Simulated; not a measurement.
# Li3C4: a trial structure relaxed

The task: take a trial cell of Li3C4 to zero force and stress.

Computed with an electronic-structure code (DFT PBE, scalar-relativistic, plane waves, PAW, unless a step's input says otherwise).

## (1) Starting point

It takes space group P-6m2 (No. 187, hexagonal). Conventional cell: a = 3.756 Å, b = 3.756 Å, c = 5.980 Å, α = 90.00°, β = 90.00°, γ = 120.00°. Li (site symmetry -6m2) has 2 C at 1.60 Å as nearest neighbours. Around Li (site symmetry -6m2) lie 6 Li at 2.17 Å. C (site symmetry 3m) is surrounded by 1 C at 1.39 Å and 1 Li at 1.60 Å. C (site symmetry -6m2) is surrounded by 2 C at 1.39 Å. C (site symmetry -6m2) is surrounded by 3 C at 2.17 Å.

Coordinates:

```cif
data_structure
_symmetry_space_group_name_H-M 'P-6m2'
_symmetry_Int_Tables_number 187
_cell_length_a 3.7556
_cell_length_b 3.7556
_cell_length_c 5.9802
_cell_angle_alpha 90.000
_cell_angle_beta 90.000
_cell_angle_gamma 120.000
_cell_volume 73.05
loop_
_atom_site_label
_atom_site_type_symbol
_atom_site_symmetry_multiplicity
_atom_site_Wyckoff_symbol
_atom_site_fract_x
_atom_site_fract_y
_atom_site_fract_z
_atom_site_occupancy
Li1 Li 1 f 0.66667 0.33333 0.50000 1
Li2 Li 1 d 0.33333 0.66667 0.50000 1
Li3 Li 1 b 0.00000 0.00000 0.50000 1
C1 C 2 i 0.66667 0.33333 0.23251 1
C2 C 1 e 0.66667 0.33333 0.00000 1
C3 C 1 a 0.00000 0.00000 0.00000 1
```

The cell is invented: random cell by space group and Wyckoff sites (P-6m2, No. 187). The dimensions are guesses.

## (2) The guess as it stands, on a coarse mesh

File input.yaml:

```yaml
crystal:
  lattice:
    - [3.75563028, 0.0, 0.0]
    - [-1.87781514, 3.25247123, 0.0]
    - [0.0, 0.0, 5.98019978]
  atoms:
    - { symbol: Li, position: [0.66666667, 0.33333333, 0.5] }
    - { symbol: Li, position: [0.33333333, 0.66666667, 0.5] }
    - { symbol: Li, position: [0.0, 0.0, 0.5] }
    - { symbol: C, position: [0.66666667, 0.33333333, 0.23251355] }
    - { symbol: C, position: [0.66666667, 0.33333333, 0.76748645] }
    - { symbol: C, position: [0.66666667, 0.33333333, 0.0] }
    - { symbol: C, position: [0.0, 0.0, 0.0] }
basis:
  ecutwfc: 420
kpoints:
  mp_grid: { grid: [6, 6, 4] }
hamiltonian:
  xc: pbe
scf:
  occupations: { method: gaussian, width: 0.1 }
  lower_state_search: "off"
output:
  forces: true
  stress: true
  eigenvalues: true
```

The run is started by

```
$ dft run input.yaml --threads 1 --pin off --max-ram 2560MiB --backend cpu --events-out ev --progress --plain --runs-dir out
```

Standard output, shortened:

```text
[...]
SCF converged after 8 iterations
Free energy (F): -1604.511918 eV
[...]
E sigma→0 (E₀):  -1604.500587 eV
Entropy (-TS):   -0.022663 eV (-3.238 meV/atom)
Fermi energy:    4.662953 eV
[...]
--- Forces (eV/Å), atoms counted from 1 ---
  atom   1  Li     0.00000000     0.00000000     0.00000000
  atom   2  Li     0.00000000    -0.00000000     0.00000000
  atom   3  Li     0.00000000     0.00000000     0.00000000
  atom   4  C      0.00000000     0.00000000    -3.50368752
  atom   5  C      0.00000000     0.00000000     3.50368752
  atom   6  C      0.00000000     0.00000000     0.00000000
  atom   7  C      0.00000000    -0.00000000     0.00000000
[...]
--- Stress (GPa, compression-positive) ---
        9.148048       0.000000       0.000000
        0.000000       9.148048       0.000000
        0.000000       0.000000      -1.070791
  P = ⅓ Tr σ = 5.7418 GPa (57.418 kbar)
--- Band table (eV; the first three rows and the last of 21) ---
  k-point 0: bands = ["-42.7772", "-42.4991", "-40.0780", "-11.3790", "-7.6618", "-2.9331", "-1.3846", "-0.3102", "0.1013", "0.1013", "4.4016", "4.9649", "4.9649", "5.0837", "5.0837", "7.8060", "7.8060", "8.3651", "9.6677", "9.6677"]
[...]
```

Run time: 2.2 s. Hardware: 1 thread of Arm Neoverse V2, shared host; peak memory 0.28 GiB.

Read-out: pressure 5.7 GPa, largest force 3.50 eV/Å, gap on this mesh none (metal). A guess like this is first relaxed loosely on the coarse mesh.

## (3) Spin check on a coarse mesh

File input.yaml:

```yaml
crystal:
  lattice:
    - [3.75563028, 0.0, 0.0]
    - [-1.87781514, 3.25247123, 0.0]
    - [0.0, 0.0, 5.98019978]
  atoms:
    - { symbol: Li, position: [0.66666667, 0.33333333, 0.5] }
    - { symbol: Li, position: [0.33333333, 0.66666667, 0.5] }
    - { symbol: Li, position: [0.0, 0.0, 0.5] }
    - { symbol: C, position: [0.66666667, 0.33333333, 0.23251355], spin: 1.0 }
    - { symbol: C, position: [0.66666667, 0.33333333, 0.76748645], spin: 1.0 }
    - { symbol: C, position: [0.66666667, 0.33333333, 0.0], spin: 1.0 }
    - { symbol: C, position: [0.0, 0.0, 0.0], spin: 1.0 }
basis:
  ecutwfc: 420
kpoints:
  mp_grid: { grid: [6, 6, 4] }
hamiltonian:
  xc: pbe
scf:
  occupations: { method: gaussian, width: 0.1 }
  lower_state_search: "off"
output:
  forces: true
  stress: true
  eigenvalues: true
  populations: true
magnetization:
  spin_polarized: true
```

The run is started by

```
$ dft run input.yaml --threads 1 --pin off --max-ram 2560MiB --backend cpu --events-out ev --progress --plain --runs-dir out
```

Standard output, shortened:

```text
[...]
SCF converged after 18 iterations
Magnetization: 0.3595 μB (12.6797 up, 12.3203 down)
Absolute magnetization: 0.4015 μB (∫|ρ↑−ρ↓|, with the PAW one-centre terms)
Spin contamination: 0.0081 ħ² per cell (⟨S²⟩ above its minimum at these occupations)
[...]
Free energy (F): -1604.515209 eV
[...]
E sigma→0 (E₀):  -1604.508475 eV
Entropy (-TS):   -0.013468 eV (-1.924 meV/atom)
Fermi energy:    4.694798 eV
[...]
  P = ⅓ Tr σ = 5.7506 GPa (57.506 kbar)
--- Band table (eV; the first three rows and the last of 42) ---
[... band rows left out ...]
[...]
--- Löwdin populations: 7 sites ---
  site symbol       q [e]    m [muB]
     0     Li      2.3970     0.0052
     1     Li      2.4344     0.0209
     2     Li      2.3973     0.0370
     3      C      4.7394     0.0119
     4      C      4.7394     0.0119
     5      C      3.8520    -0.0142
     6      C      4.0393     0.2626
  spilling = 0.016050 (of n_electrons = 25.000000)
```

Run time: 11 s. Hardware: 1 thread of Arm Neoverse V2, shared host; peak memory 0.31 GiB.

By site:

| atom | moment in the atom's sphere (μB) | Löwdin electrons |
| --- | --- | --- |
| Li1 | 0.01 | 2.40 |
| Li2 | 0.01 | 2.43 |
| Li3 | 0.01 | 2.40 |
| C4 | 0.00 | 4.74 |
| C5 | 0.00 | 4.74 |
| C6 | -0.01 | 3.85 |
| C7 | 0.19 | 4.04 |

The Löwdin counts miss 0.40 of the 25 electrons, which the atomic orbitals do not span, so they are no charges.

The same cell is solved with trial moments on C. The largest site moment that stays is 0.19 μB and the cell's total 0.36 μB. The workflow keeps spin only above 0.25 μB on a site, so the next run goes without spin, although a moment survived, so a magnetic state may lie a little lower.

(Part 1 of 4 ends here.)
